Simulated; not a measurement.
# P2O5: the cost of one run

Program: an electronic-structure code. Level of theory: DFT PBE, scalar-relativistic, plane waves, PAW. These are calculated values, not measurements.

## (1) Starting point

Symmetry: F222, No. 22, orthorhombic system. Conventional cell: a = 6.413 Å, b = 6.413 Å, c = 7.812 Å, α = 90.00°, β = 90.00°, γ = 90.00°. P (site symmetry 2) is surrounded by 5 O at 1.63 to 1.67 Å. Around O (site symmetry 2) lie 2 P at 1.64 Å. O (site symmetry 2) has 2 P at 1.67 Å as nearest neighbours. Around O (site symmetry 222) lie 2 P at 1.63 Å.

As a file:

```cif
data_structure
_symmetry_space_group_name_H-M 'F222'
_symmetry_Int_Tables_number 22
_cell_length_a 6.4127
_cell_length_b 6.4127
_cell_length_c 7.8117
_cell_angle_alpha 90.000
_cell_angle_beta 90.000
_cell_angle_gamma 90.000
_cell_volume 321.24
loop_
_atom_site_label
_atom_site_type_symbol
_atom_site_symmetry_multiplicity
_atom_site_Wyckoff_symbol
_atom_site_fract_x
_atom_site_fract_y
_atom_site_fract_z
_atom_site_occupancy
P1 P 8 g 0.00000 0.00000 0.29191 1
O1 O 8 i 0.75000 0.01427 0.25000 1
O2 O 8 j 0.05458 0.25000 0.25000 1
O3 O 4 b 0.00000 0.50000 0.00000 1
```

Recipe of the guess: 5-connected net, bridging atoms on its edges, bridges bent (F222, No. 22). Lengths come from tabulated atomic sizes and are only a guess.

## (2) The guess as it stands, on a coarse mesh

input.yaml

```yaml
crystal:
  lattice:
    - [0.0, 3.20637404, 3.90587159]
    - [3.20637404, 0.0, 3.90587159]
    - [3.20637404, 3.20637404, 0.0]
  atoms:
    - { symbol: P, position: [0.29190758, 0.29190758, 0.70809242] }
    - { symbol: P, position: [0.70809242, 0.70809242, 0.29190758] }
    - { symbol: O, position: [0.01427015, 0.48572985, 0.48572985] }
    - { symbol: O, position: [0.55457879, 0.94542121, 0.55457879] }
    - { symbol: O, position: [0.94542121, 0.55457879, 0.94542121] }
    - { symbol: O, position: [0.48572985, 0.01427015, 0.01427015] }
    - { symbol: O, position: [0.5, 0.5, 0.5] }
basis:
  ecutwfc: 420
kpoints:
  mp_grid: { grid: [4, 4, 4] }
hamiltonian:
  xc: pbe
scf:
  occupations: { method: gaussian, width: 0.1 }
  lower_state_search: "off"
output:
  forces: true
  stress: true
  eigenvalues: true
```

Run with:

```sh
> dft run input.yaml --threads 1 --pin off --max-ram 2560MiB --backend cpu --events-out ev --progress --plain --runs-dir out
```

What time and memory should one allow on 1 thread of Arm Neoverse V1, shared host?

About 4.7 s, with a peak of 0.29 GiB.
